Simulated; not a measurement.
# Li2ZrN3: what a guessed cell relaxes into, part 2 of 3

The task: take a trial cell of Li2ZrN3 to zero force and stress.

DFT PBE, scalar-relativistic, plane waves, PAW. The steps go on from the part before.

## (4) Spin check on a coarse mesh

The input, input.yaml:

```yaml
crystal:
  lattice:
    - [5.9102743577, 0.0, 0.0]
    - [0.0, 5.9102743577, 0.0]
    - [0.0, 0.0, 5.196843393]
  atoms:
    - { symbol: Li, position: [0.0, 0.5, 0.0] }
    - { symbol: Li, position: [0.5, 0.0, 0.0] }
    - { symbol: Zr, position: [0.0, 0.0, 0.0], spin: 1.0 }
    - { symbol: "N", position: [0.0, 0.0, 0.3850589237] }
    - { symbol: "N", position: [0.0, 0.0, 0.6149410763] }
    - { symbol: "N", position: [0.5, 0.5, 0.5] }
basis:
  ecutwfc: 420
kpoints:
  mp_grid: { grid: [4, 4, 4] }
hamiltonian:
  xc: pbe
scf:
  occupations: { method: gaussian, width: 0.1 }
  lower_state_search: "off"
output:
  forces: true
  stress: true
  eigenvalues: true
  populations: true
magnetization:
  spin_polarized: true
```

Command:

```sh
$ dft run input.yaml --threads 1 --pin off --max-ram 2560MiB --backend cpu --events-out ev --progress --plain --runs-dir out
```

Log (excerpt; [...] marks lines left out):

```text
[...]
SCF converged after 29 iterations
an eigenvalue changed by more than its tolerance at an iteration that met the thresholds in force, so the SCF went on 1 time: the last check found none over its tolerance
Magnetization: 3.6500 μB (18.3250 up, 14.6750 down)
Absolute magnetization: 3.7844 μB (∫|ρ↑−ρ↓|, with the PAW one-centre terms)
[...]
        0.000000       0.000000       4.162475
  P = ⅓ Tr σ = 1.6530 GPa (16.530 kbar)
--- Band table (eV; the first three rows and the last of 36) ---
[... band rows left out ...]
[...]
--- Löwdin populations: 6 sites ---
  site symbol       q [e]    m [muB]
     0     Li      2.4928    -0.0218
     1     Li      2.4928    -0.0218
     2     Zr     12.0226     0.9443
     3      N      5.2030     0.0659
     4      N      5.2030     0.0659
     5      N      5.2969     2.6151
  spilling = 0.008751 (of n_electrons = 33.000000)
```

Wall time 47 s (1 thread of Intel Xeon at 2.50GHz (Skylake/Cascade Lake), shared host); peak memory 0.5 GiB.

By site:

| atom | moment in the atom's sphere (μB) | Löwdin electrons |
| --- | --- | --- |
| Li1 | 0.07 | 2.49 |
| Li2 | 0.07 | 2.49 |
| Zr3 | 0.25 | 12.02 |
| N4 | 0.02 | 5.20 |
| N5 | 0.02 | 5.20 |
| N6 | 2.52 | 5.30 |

The Löwdin counts miss 0.29 of the 33 electrons, which the atomic orbitals do not span, so they are no charges.

The same cell is solved with trial moments on Zr. The largest site moment that stays is 2.52 μB and the cell's total 3.65 μB. The workflow keeps spin only above 0.25 μB on a site, so spin is kept from here on.

## (5) Full relaxation

The end of the coarse run is made exact in the group found at a tolerance of 0.06 Å and reduced to its primitive cell.

The input, input.yaml:

```yaml
crystal:
  lattice:
    - [5.9102743577, 0.0, 0.0]
    - [0.0, 5.9102743577, 0.0]
    - [0.0, 0.0, 5.196843393]
  atoms:
    - { symbol: Li, position: [0.0, 0.5, 0.0] }
    - { symbol: Li, position: [0.5, 0.0, 0.0] }
    - { symbol: Zr, position: [0.0, 0.0, 0.0], spin: 0.27 }
    - { symbol: "N", position: [0.0, 0.0, 0.3850589237] }
    - { symbol: "N", position: [0.0, 0.0, 0.6149410763] }
    - { symbol: "N", position: [0.5, 0.5, 0.5], spin: 2.78 }
basis:
  ecutwfc: 420
kpoints:
  mp_grid: { grid: [6, 6, 8] }
hamiltonian:
  xc: pbe
scf:
  occupations: { method: gaussian, width: 0.1 }
output:
  forces: true
  stress: true
  eigenvalues: true
  populations: true
  write_density: true
  write_potential: true
  elf: true
  volumetric_format: npy
magnetization:
  spin_polarized: true
relax:
  adjacent_minimum: "off"
  f_tol: 0.01
  max_steps: 80
  cell: { stress_tol: 0.05 }
```

Command:

```sh
$ dft run input.yaml --threads 1 --pin off --max-ram 2560MiB --backend cpu --events-out ev --progress --plain --runs-dir out
```

Log:

```text
Warning: RAYON_NUM_THREADS=1 ignored (pool sized by the plan → 1); use --threads N
[... 10 set-up lines as earlier in the session ...]
Crystal: 6 atoms, lattice volume = 181.533 Å³
Basis set: ecut = 420 eV, 3565 PW (Γ), exchange–correlation on 80×80×72 points (8 copies of the dense FFT grid, shifted against one another)
Bands: 25, of which v1, the nominal top of the filled ones, is band 17 counted from 1 (16 counted from 0)
[... 1 set-up line as earlier in the session ...]
Space group: P4/mmm (ITA 123), of the structure as read, at distance tolerance 5.7e-5 Å
Magnetic group: BNS 123.339 (UNI 999), of the structure as read, at distance tolerance 5.7e-5 Å
k-points: 50 of 288
[... 7 set-up lines as earlier in the session ...]
Starting moments: Σ|m| = 3.05 μB on 2 of 6 sites
[... 2 set-up lines as earlier in the session ...]
SCF iter   1: F=—  HF=-5739.806376 eV  |F-HF|=—  |Δ(HF+E_count)|=         —  Δρ=3.69e-2 (↑3.69e-2 ↓3.09e-2)  dr2=1.99e1  dr2_m=6.73e-2  M=3.334 μB ∫|m|=3.417 μB  β_m=0.30  ethr=3.10e-3  ⟨swp⟩=5.8  Hψ=11302  notcnv=0
Mixer restart at iter 1: flushing history
preconditioner: auto → Kerker (q_TF=auto, 2.053 Å⁻¹)  [metal: Δε(μ)=0.004 eV  Ē_g=6.860 eV  σ=0.100 eV  W_gap=0.02  n_scr=26 (ndim 8)  ℏωp=12.0 eV  f_vac=0.010  D(μ)=8.65/eV (n_scr^D=80)]
spin=Collinear: Kerker preconditioning applied to the charge; magnetization (m = ρ↑ − ρ↓) channel mixes plain (no charge-response kernel on spin).
SCF iter   2: F=—  HF=-5739.342644 eV  |F-HF|=—  |Δ(HF+E_count)|=   4.64e-1  Δρ=2.44e-2 (↑2.44e-2 ↓1.99e-2)  dr2=9.70e0  dr2_m=7.33e-2  M=3.529 μB ∫|m|=3.665 μB  β_m=0.57  ethr=3.10e-3  ⟨swp⟩=2.7  Hψ=5431  notcnv=0  defer=208
SCF iter   3: F=—  HF=-5737.365103 eV  |F-HF|=—  |Δ(HF+E_count)|=    1.98e0  Δρ=7.17e-3 (↑7.17e-3 ↓4.89e-3)  dr2=7.77e-1  dr2_m=6.72e-3  M=3.732 μB ∫|m|=3.858 μB  β_m=0.74  ethr=3.10e-3  ⟨swp⟩=3.0  Hψ=6019  notcnv=0  defer=231
SCF iter   4: F=—  HF=-5737.510527 eV  |F-HF|=—  |Δ(HF+E_count)|=   1.45e-1  Δρ=4.90e-3 (↑2.79e-3 ↓4.90e-3)  dr2=1.52e-1  dr2_m=8.90e-3  M=3.651 μB ∫|m|=3.801 μB  β_m=0.87  ethr=2.35e-3  ⟨swp⟩=2.2  Hψ=4104  notcnv=0  defer=238
SCF iter   5: F=—  HF=-5737.561583 eV  |F-HF|=—  |Δ(HF+E_count)|=         —  Δρ=3.33e-3 (↑3.33e-3 ↓2.90e-3)  dr2=5.44e-2  dr2_m=6.72e-3  M=3.593 μB ∫|m|=3.734 μB  β_m=0.87  ethr=4.61e-4  ⟨swp⟩=2.1  Hψ=4170  notcnv=0  defer=238
Mixer restart at iter 5: flushing history
SCF iter   6: F=—  HF=-5737.573031 eV  |F-HF|=—  |Δ(HF+E_count)|=   1.14e-2  Δρ=2.41e-3 (↑1.97e-3 ↓2.41e-3)  dr2=5.19e-2  dr2_m=1.51e-3  M=3.595 μB ∫|m|=3.739 μB  β_m=0.80  ethr=1.65e-4  ⟨swp⟩=2.1  Hψ=4541  notcnv=0  defer=230
SCF iter   7: F=—  HF=-5737.573078 eV  |F-HF|=—  |Δ(HF+E_count)|=   4.62e-5  Δρ=1.03e-3 (↑1.03e-3 ↓9.05e-4)  dr2=1.04e-2  dr2_m=2.12e-4  M=3.607 μB ∫|m|=3.737 μB  β_m=0.90  ethr=1.57e-4  ⟨swp⟩=2.0  Hψ=3558  notcnv=0  defer=230
SCF iter   8: F=—  HF=-5737.578583 eV  |F-HF|=—  |Δ(HF+E_count)|=   5.51e-3  Δρ=3.74e-4 (↑3.74e-4 ↓3.73e-4)  dr2=2.87e-3  dr2_m=2.84e-5  M=3.609 μB ∫|m|=3.733 μB  β_m=0.95  ethr=3.17e-5  ⟨swp⟩=2.4  Hψ=3402  notcnv=0  defer=232
SCF iter   9: F=—  HF=-5737.581145 eV  |F-HF|=—  |Δ(HF+E_count)|=   2.56e-3  Δρ=3.20e-4 (↑2.88e-4 ↓3.20e-4)  dr2=5.75e-4  dr2_m=1.06e-4  M=3.592 μB ∫|m|=3.713 μB  β_m=0.97  ethr=8.69e-6  ⟨swp⟩=2.0  Hψ=4003  notcnv=0  defer=230
SCF iter  10: F=—  HF=-5737.581557 eV  |F-HF|=—  |Δ(HF+E_count)|=   4.12e-4  Δρ=7.98e-5 (↑7.98e-5 ↓6.23e-5)  dr2=1.00e-4  dr2_m=2.34e-6  M=3.590 μB ∫|m|=3.709 μB  β_m=0.99  ethr=1.74e-6  ⟨swp⟩=2.0  Hψ=3315  notcnv=0  defer=230
SCF iter  11: F=—  HF=-5737.581622 eV  |F-HF|=—  |Δ(HF+E_count)|=   6.56e-5  Δρ=9.51e-5 (↑8.73e-5 ↓9.51e-5)  dr2=6.21e-5  dr2_m=5.77e-6  M=3.595 μB ∫|m|=3.714 μB  β_m=0.96  ethr=3.03e-7  ⟨swp⟩=2.0  Hψ=3317  notcnv=0  defer=230
SCF iter  12: F=—  HF=-5737.581494 eV  |F-HF|=—  |Δ(HF+E_count)|=   1.28e-4  Δρ=3.58e-5 (↑3.58e-5 ↓2.56e-5)  dr2=7.54e-6  dr2_m=7.81e-7  M=3.594 μB ∫|m|=3.713 μB  β_m=0.98  ethr=1.88e-7  ⟨swp⟩=2.0  Hψ=3307  notcnv=0  defer=230
SCF iter  13: F=—  HF=-5737.581496 eV  |F-HF|=—  |Δ(HF+E_count)|=   1.65e-6  Δρ=6.66e-6 (↑3.71e-6 ↓6.66e-6)  dr2=4.48e-7  dr2_m=2.00e-8  M=3.594 μB ∫|m|=3.713 μB  β_m=0.99  ethr=2.28e-8  ⟨swp⟩=2.0  Hψ=3185  notcnv=0  defer=230
SCF iter  14: F=—  HF=-5737.581496 eV  |F-HF|=—  |Δ(HF+E_count)|=   2.60e-7  Δρ=5.81e-6 (↑3.60e-6 ↓5.81e-6)  dr2=2.17e-7  dr2_m=1.69e-8  M=3.595 μB ∫|m|=3.714 μB  β_m=0.99  ethr=1.36e-9  ⟨swp⟩=2.0  Hψ=3228  notcnv=0  defer=230
SCF iter  15: F=-5737.581496 eV  HF=-5737.581496 eV  |F-HF|=1.25e-8  |Δ(HF+E_count)|=   4.47e-8  Δρ=6.61e-7 (↑6.61e-7 ↓5.31e-7)  dr2=5.39e-9  dr2_m=5.89e-11  M=3.595 μB ∫|m|=3.714 μB  ethr=3.03e-10  ⟨swp⟩=12.2  Hψ=17318  notcnv=0
SCF 1 converged in 15 iterations: F = -5737.581496 eV  dr2 = 5.39e-9
relax step   1: F+E_penalty+E_count = -5737.58149597 eV  Δ(F+E_penalty+E_count) = +0.000e0 eV  max|allowed force component| = 3.308e-2 eV/Å  Δτ_max = 0.0000 Å  P = +1.636 GPa  Ω = 181.533 Å³  (15 SCF iters, dr2 threshold 1.00e-7 eV, accepted)
[... from here on, the SCF cycles and remarks between the steps are left out ...]
relax step   2: F+E_penalty+E_count = -5737.62119680 eV  Δ(F+E_penalty+E_count) = -3.970e-2 eV  max|allowed force component| = 1.560e-1 eV/Å  Δτ_max = 0.0061 Å  P = +0.218 GPa  Ω = 186.231 Å³  energy of the carried Pulay correction = -4.666e-3 eV  (9 SCF iters, dr2 threshold 6.00e-7 eV, accepted)
relax step   3: F+E_penalty+E_count = -5737.62132247 eV  Δ(F+E_penalty+E_count) = -1.257e-4 eV  max|allowed force component| = 6.622e-2 eV/Å  Δτ_max = 0.0013 Å  P = +0.045 GPa  Ω = 188.136 Å³  energy of the carried Pulay correction = -6.524e-3 eV  (8 SCF iters, dr2 threshold 6.00e-7 eV, accepted)
relax step   4: F+E_penalty+E_count = -5737.62050588 eV  Δ(F+E_penalty+E_count) = +8.166e-4 eV  max|allowed force component| = 7.992e-3 eV/Å  Δτ_max = 0.0005 Å  P = -0.004 GPa  Ω = 189.446 Å³  energy of the carried Pulay correction = -7.790e-3 eV  (8 SCF iters, dr2 threshold 2.74e-7 eV, accepted)
relax step   5: F+E_penalty+E_count = -5737.62997319 eV  Δ(F+E_penalty+E_count) = -9.467e-3 eV  max|allowed force component| = 8.242e-3 eV/Å  Δτ_max = 0.0000 Å  P = +0.069 GPa  Ω = 189.446 Å³  stress off target by 8.20e-2 GPa  SCF on the basis re-selected at this cell (its energy is not comparable with the rows above)  (12 SCF iters)
relax step   6: F+E_penalty+E_count = -5737.62909855 eV  Δ(F+E_penalty+E_count) = +8.746e-4 eV  max|allowed force component| = 1.921e-2 eV/Å  Δτ_max = 0.0001 Å  P = +0.013 GPa  Ω = 190.682 Å³  energy of the carried Pulay correction = -1.230e-3 eV  (10 SCF iters, dr2 threshold 1.68e-8 eV, accepted)
relax step   7: F+E_penalty+E_count = -5737.62889174 eV  Δ(F+E_penalty+E_count) = +2.068e-4 eV  max|allowed force component| = 3.225e-3 eV/Å  Δτ_max = 0.0001 Å  P = -0.001 GPa  Ω = 190.897 Å³  energy of the carried Pulay correction = -1.448e-3 eV  (7 SCF iters, dr2 threshold 2.31e-8 eV, accepted)
relax step   8: F+E_penalty+E_count = -5737.63041057 eV  Δ(F+E_penalty+E_count) = -1.519e-3 eV  max|allowed force component| = 2.953e-3 eV/Å  Δτ_max = 0.0000 Å  P = +0.005 GPa  Ω = 190.897 Å³  stress off target by 8.40e-3 GPa  SCF on the basis re-selected at this cell (its energy is not comparable with the rows above)  (9 SCF iters)
basis re-selected at this cell: Δ(F+E_penalty+E_count) = -1.519e-3 eV, ΔP = +0.006 GPa vs the last step (what re-selecting the basis moved, of the pressure what is left beyond the Pulay correction that the steps carried, after the strain that the cell walked since its last selection, with what the two solves' SCF thresholds leave and, on support functions, any second-order correction that the steps lacked; it is no measure of the basis error at this ecutwfc). The dense FFT grid was sized anew with the basis: this SCF ran on 45×45×36 points, the steps before it on 40×40×36, so part of this shift can come from that change (see relax.cell in the input reference). This SCF's stress stands 8.40e-3 GPa from its target on what of the cell is left free (relax.cell.stress_tol is 5.00e-2 GPa) and its largest allowed force component is 2.95e-3 eV/Å (relax.f_tol is 1.00e-2 eV/Å): within both
SCF converged after 9 iterations
Magnetization: 3.6954 μB (18.3477 up, 14.6523 down)
Absolute magnetization: 3.8094 μB (∫|ρ↑−ρ↓|, with the PAW one-centre terms)
Spin contamination: 0.1182 ħ² per cell (⟨S²⟩ above its minimum at these occupations)
Per-site moments (μB) at R_I (Å): [(0.08498661747521279, 1.2387120175574517), (0.08498661747521277, 1.2387120175574517), (0.27292992285373174, 0.8439361681940268), (0.008428677632765643, 0.49521403804770964), (0.008428677632765662, 0.49521403804770964), (2.544165256827644, 1.6510221052436045)]
Free energy (F): -5737.630411 eV
Harris-Foulkes:  -5737.630411 eV  (|F-HF|=1.82e-12)
Internal energy: -5737.612342 eV  (E = F + TS)
E sigma→0 (E₀):  -5737.621376 eV
Entropy (-TS):   -0.018068 eV (-3.011 meV/atom)
Fermi energy:    0.991517 eV
--- Per-component energies (eV) ---
  E_band       = -553.863604
  E_kinetic    = 750.855881
  E_local      = -3054.407402  (includes V_loc(G=0)·N_el)
  E_nonlocal   = 156.459270
  E_hartree    = 1094.730502
  E_xc         = -353.073999
  E_vxc        = -433.441596  (∫ρ·V_xc dr)
  E_paw        = -3377.316451  (= ΣΔE_a)
  E_vpaw       = -162.791006  (= ΣTr[D̂ρ^β])
  E_aug_tail   = 0.000317  (compensation charges beyond the density's cutoff)
  E_ewald      = -954.860460
  E_smearing   = -0.018068  (= −TS)
  E_closure    = 0.000000  (closes the sum)
  Σ components = -5737.630411   (vs F -5737.630411, Δ=0.00e0)
--- Forces (eV/Å), atoms counted from 1 ---
  atom   1  Li    -0.00000000    -0.00000000     0.00000000
  atom   2  Li     0.00000000    -0.00000000     0.00000000
  atom   3  Zr     0.00000000     0.00000000     0.00000000
  atom   4  N      0.00000000     0.00000000    -0.00295268
  atom   5  N      0.00000000     0.00000000     0.00295268
  atom   6  N      0.00000000     0.00000000     0.00000000
  max |Σ_I F_I| component: 4.34e-19 eV/Å
--- Stress (GPa, compression-positive) ---
        0.008401       0.000000       0.000000
        0.000000       0.008401       0.000000
        0.000000       0.000000      -0.001693
  P = ⅓ Tr σ = 0.0050 GPa (0.050 kbar)
--- Band table (eV; the first three rows and the last of 100) ---
  k-point 0 ↑: bands = ["-47.7834", "-46.7628", "-46.7626", "-26.0340", "-26.0340", "-25.9232", "-20.4319", "-13.3683", "-8.2832", "-6.7013", "-4.9133", "-4.9133", "-2.0513", "-2.0513", "-1.6483", "-0.7239", "0.0956", "0.0956", "0.7172", "2.1015", "2.8783", "2.8783", "4.7860", "4.9870", "5.4497"]
  k-point 1 ↑: bands = ["-47.7834", "-46.7628", "-46.7626", "-26.0339", "-26.0339", "-25.9300", "-20.4032", "-13.3678", "-8.7340", "-6.1778", "-4.9536", "-4.9536", "-2.0481", "-2.0481", "-1.6922", "-0.6519", "0.2605", "0.2605", "0.7326", "2.1084", "2.8938", "2.8938", "4.2237", "5.3028", "5.3075"]
  k-point 2 ↑: bands = ["-47.7834", "-46.7628", "-46.7626", "-26.0337", "-26.0337", "-25.9464", "-20.3332", "-13.3666", "-9.4052", "-5.3211", "-5.0459", "-5.0459", "-2.0406", "-2.0406", "-1.7831", "-0.4870", "0.6954", "0.6954", "0.7710", "2.1250", "2.9506", "2.9506", "3.5877", "5.0154", "5.3320"]
  k-point 49 ↓: bands = ["-47.4510", "-46.7184", "-46.7184", "-25.7945", "-25.5320", "-25.5320", "-20.2070", "-9.9881", "-9.5426", "-5.1299", "-5.1299", "-4.3272", "0.3811", "0.6971", "1.2957", "1.2957", "1.4426", "1.4426", "2.0405", "2.1255", "3.4034", "3.4034", "3.6592", "3.6592", "5.1575"]
--- Relaxed structure (6 steps of the walk, 6 accepted, 2 SCFs on fresh bases) ---
  F+E_penalty+E_count = -5737.63041057 eV   max|allowed force component| = 2.953e-3 eV/Å   (the final SCF, on the basis selected at the relaxed cell)
  cell:  # Å, volume = 190.8973 Å³
    - [6.005876448763402, 0.0, 0.0]
    - [-2.5128882133701783e-35, 6.005876448763402, 0.0]
    - [0.0, 0.0, 5.29233060469276]
  atoms:
    - { symbol: Li, position: [-7.876043221566707e-37, 0.5, 3.477117711961758e-21] }
    - { symbol: Li, position: [0.5, -6.729111001591081e-38, 3.477117711961758e-21] }
    - { symbol: Zr, position: [-3.6595756383037205e-37, -1.0905800588785544e-37, 3.477117711961758e-21] }
    - { symbol: N, position: [-1.805921021510749e-36, 2.32038310399692e-39, 0.38657937591321784] }
    - { symbol: N, position: [-1.8297878191518603e-36, 6.29818271084879e-39, 0.6134206240867821] }
    - { symbol: N, position: [0.5, 0.5, 0.5] }
--- Löwdin populations: 6 sites ---
  site symbol       q [e]    m [muB]
     0     Li      2.5081     0.0042
     1     Li      2.5081     0.0042
     2     Zr     12.0323     0.9937
     3      N      5.1923     0.0289
     4      N      5.1923     0.0289
     5      N      5.2919     2.6312
  spilling = 0.008333 (of n_electrons = 33.000000)
```

Run time: 9.7 min. Hardware: 1 thread of Intel Xeon at 2.50GHz (Skylake/Cascade Lake), shared host; peak memory 0.74 GiB.

Relaxation path:

| step | E - E(step 1) (eV/cell) | largest force component (eV/Å) | pressure (GPa) | volume (Å³) |
| --- | --- | --- | --- | --- |
| 1 | 0.0000 | 0.0331 | 1.64 | 181.53 |
| 2 | -0.0397 | 0.1560 | 0.22 | 186.23 |
| 3 | -0.0398 | 0.0662 | 0.04 | 188.14 |
| 4 | -0.0390 | 0.0080 | 0.00 | 189.45 |
| 5 | -0.0485 | 0.0082 | 0.07 | 189.45 |
| 6 | -0.0476 | 0.0192 | 0.01 | 190.68 |
| 7 | -0.0474 | 0.0032 | 0.00 | 190.90 |
| 8 | -0.0489 | 0.0030 | 0.01 | 190.90 |

Step 1 is the start. Steps 5, 8 each repeat the geometry before them on a plane-wave basis chosen anew, so the energy can jump there without any move.

|  | before | after | change |
| --- | --- | --- | --- |
| a (Å) | 5.910 | 6.006 | +1.6 % |
| b (Å) | 5.910 | 6.006 | +1.6 % |
| c (Å) | 5.197 | 5.292 | +1.8 % |
| volume (Å³/atom) | 30.26 | 31.82 | +5.2 % |
| shortest distance (Å) | 1.195 | 1.201 | +0.5 % |
| space group (0.01 Å) | P4/mmm | P4/mmm | same |

The run keeps the 16 symmetry operations of the start, so it could not have lowered the symmetry.

Per atom:

| atom | moment in the atom's sphere (μB) | Löwdin electrons |
| --- | --- | --- |
| Li1 | 0.08 | 2.51 |
| Li2 | 0.08 | 2.51 |
| Zr3 | 0.27 | 12.03 |
| N4 | 0.01 | 5.19 |
| N5 | 0.01 | 5.19 |
| N6 | 2.54 | 5.29 |

The Löwdin counts miss 0.27 of the 33 electrons, which the atomic orbitals do not span, so they are no charges.

Density in a lattice plane of the grid's cell (edges 6.01 and 5.29 Å, at 0.000 of the third edge), which holds Li and Zr and N.

Ten even steps from '0' (0.00 e/Å³) to '9' (8.79 e/Å³):
```
443100000003530000000134
331000000000000000000013
110000000000000000000001
000000000000000000000000
211000000000000000000011
432000000000000000000023
432000000000000000000023
431000000000000000000013
431000000000000000000013
431000000000000000000013
432000000000000000000023
432000000000000000000023
211000000000000000000011
000000000000000000000000
110000000000000000000001
331000000000000000000013
443100000003530000000134
344200000016961000000244
```
Columns run along the first of these edges and rows up along the second, over one cell in 24 and 18 even steps from the bottom left corner. Atoms in the plane (fractional): Li at (0.50, 0.00), Zr at (1.00, 0.00), N at (1.00, 0.39), N at (1.00, 0.61).

ELF in the same plane.

Values, 10 rows by 12 columns:
```
0.76 0.75 0.36 0.56 0.50 0.06 0.58 0.06 0.50 0.56 0.36 0.75
0.28 0.23 0.19 0.32 0.53 0.09 0.02 0.09 0.53 0.32 0.19 0.23
0.82 0.87 0.66 0.24 0.17 0.11 0.04 0.11 0.17 0.24 0.66 0.87
0.04 0.67 0.60 0.16 0.03 0.01 0.01 0.01 0.03 0.16 0.60 0.67
0.83 0.72 0.33 0.06 0.01 0.00 0.00 0.00 0.01 0.06 0.33 0.72
0.04 0.67 0.60 0.16 0.03 0.01 0.01 0.01 0.03 0.16 0.60 0.67
0.82 0.87 0.66 0.24 0.17 0.11 0.04 0.11 0.17 0.24 0.66 0.87
0.28 0.23 0.19 0.32 0.53 0.09 0.02 0.09 0.53 0.32 0.19 0.23
0.76 0.75 0.36 0.56 0.50 0.06 0.58 0.06 0.50 0.56 0.36 0.75
0.00 0.74 0.64 0.64 0.35 0.59 1.00 0.59 0.35 0.64 0.64 0.74
```
Columns run along the first of these edges and rows up along the second, over one cell in 12 and 10 even steps from the bottom left corner. Atoms in the plane (fractional): Li at (0.50, 0.00), Zr at (1.00, 0.00), N at (1.00, 0.39), N at (1.00, 0.61).

Both are smooth fields of the valence electrons: close to the nuclei they are not physical.

Spin density (up less down) in a lattice plane of the grid's cell (edges 6.01 and 5.29 Å, at 0.000 of the third edge), which holds Li and Zr and N.

Values in e/Å³, 10 rows by 12 columns:
```
 0.03  0.08  0.09  0.05  0.03  0.01  0.00  0.01  0.03  0.05  0.09  0.08
 0.00  0.01  0.02  0.02  0.01  0.01  0.00  0.01  0.01  0.02  0.02  0.01
-0.01  0.01  0.01  0.00  0.00  0.00  0.00  0.00  0.00  0.00  0.01  0.01
 0.01  0.01  0.00  0.00  0.00  0.00  0.00  0.00  0.00  0.00  0.00  0.01
 0.00  0.00  0.00  0.00  0.00  0.00  0.00  0.00  0.00  0.00  0.00  0.00
 0.01  0.01  0.00  0.00  0.00  0.00  0.00  0.00  0.00  0.00  0.00  0.01
-0.01  0.01  0.01  0.00  0.00  0.00  0.00  0.00  0.00  0.00  0.01  0.01
 0.00  0.01  0.02  0.02  0.01  0.01  0.00  0.01  0.01  0.02  0.02  0.01
 0.03  0.08  0.09  0.05  0.03  0.01  0.00  0.01  0.03  0.05  0.09  0.08
 0.09  0.22  0.21  0.08  0.04  0.01  0.02  0.01  0.04  0.08  0.21  0.22
```
Columns run along the first of these edges and rows up along the second, over one cell in 12 and 10 even steps from the bottom left corner. Atoms in the plane (fractional): Li at (0.50, 0.00), Zr at (1.00, 0.00), N at (1.00, 0.39), N at (1.00, 0.61).

The highest ELF values outside the cores: 0.89 in the shell around N, 0.7 Å from N; 0.88 beside N, off the lines to its neighbours, 0.6 Å from N; 0.83 on the N–N line, 0.5 Å from N.

(Continued in part 3 of 3.)
